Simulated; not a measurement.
# SrMn2As2: the cost of one run

Program: an electronic-structure code. Level of theory: DFT PBE, scalar-relativistic, plane waves, PAW. These are calculated values, not measurements.

## (1) The starting structure

It takes space group P-3m1 (No. 164, trigonal). The conventional cell has a = 4.228 Å, b = 4.228 Å, c = 7.272 Å, α = 90.00°, β = 90.00°, γ = 120.00°. Sr (site symmetry -3m) is surrounded by 6 As at 3.16 Å. Mn (site symmetry 3m) has 4 As at 2.44 to 2.58 Å as nearest neighbours. As (site symmetry 3m) has 4 Mn at 2.44 to 2.58 Å and 3 Sr at 3.16 Å as nearest neighbours.

As a file:

```cif
data_structure
_symmetry_space_group_name_H-M 'P-3m1'
_symmetry_Int_Tables_number 164
_cell_length_a 4.2282
_cell_length_b 4.2282
_cell_length_c 7.2716
_cell_angle_alpha 90.000
_cell_angle_beta 90.000
_cell_angle_gamma 120.000
_cell_volume 112.58
loop_
_atom_site_label
_atom_site_type_symbol
_atom_site_symmetry_multiplicity
_atom_site_Wyckoff_symbol
_atom_site_fract_x
_atom_site_fract_y
_atom_site_fract_z
_atom_site_occupancy
Sr1 Sr 1 a 0.00000 0.00000 0.00000 1
Mn1 Mn 2 d 0.33333 0.66667 0.61115 1
As1 As 2 d 0.33333 0.66667 0.27585 1
```

The moments start at Mn 3.92, -3.92 μB.

## (2) A single point with the electronic structure

Contents of input.yaml:

```yaml
crystal:
  lattice:
    - [4.2282487014, 0.0, 0.0]
    - [-2.1141243507, 3.6617707889, 0.0]
    - [0.0, 0.0, 7.2715599543]
  atoms:
    - { symbol: Sr, position: [0.0, 0.0, 9.004e-07] }
    - { symbol: Mn, position: [0.3333333333, 0.6666666667, 0.6111496779], spin: 3.92 }
    - { symbol: Mn, position: [0.6666666667, 0.3333333333, 0.3888499978], spin: -3.92 }
    - { symbol: As, position: [0.3333333333, 0.6666666667, 0.2758482415] }
    - { symbol: As, position: [0.6666666667, 0.3333333333, 0.7241511825] }
basis:
  ecutwfc: 420
  ecutrho_ratio: 4
kpoints:
  mp_grid: { grid: [12, 12, 6] }
  band_path:
    path:
      - [[0.0, 0.0, 0.0], [0.5, 0.0, 0.0], [0.33333333, 0.33333333, 0.0], [0.0, 0.0, 0.0], [0.0, 0.0, 0.5], [0.5, 0.0, 0.5], [0.33333333, 0.33333333, 0.5], [0.0, 0.0, 0.5]]
      - [[0.5, 0.0, 0.5], [0.5, 0.0, 0.0]]
      - [[0.33333333, 0.33333333, 0.5], [0.33333333, 0.33333333, 0.0]]
    npoints: 14
hamiltonian:
  xc: pbe
scf:
  occupations: { method: gaussian, width: 0.05 }
  lower_state_search: "off"
  n_extra_bands: 26
output:
  forces: true
  stress: true
  eigenvalues: true
  populations: true
  dos: { projected: true, de: 0.02, nscf_kmesh: { grid: [18, 18, 9] } }
  bader: true
magnetization:
  spin_polarized: true
checkpoint:
  read: start.run
  write: ck
  compress: false
  write_wavefunctions: false
  write_every: 100000
```

It reads its starting density from start.run, saved by an earlier run on this cell.

Launch:

```sh
$ dft run input.yaml --threads 2 --pin off --max-ram 5120MiB --backend cpu --events-out ev --progress --plain --runs-dir out
```

What time and memory should one allow on 2 threads of Intel Xeon 6975P-C (Granite Rapids), shared host?

About 3.1 min, with a peak of 2.2 GiB.
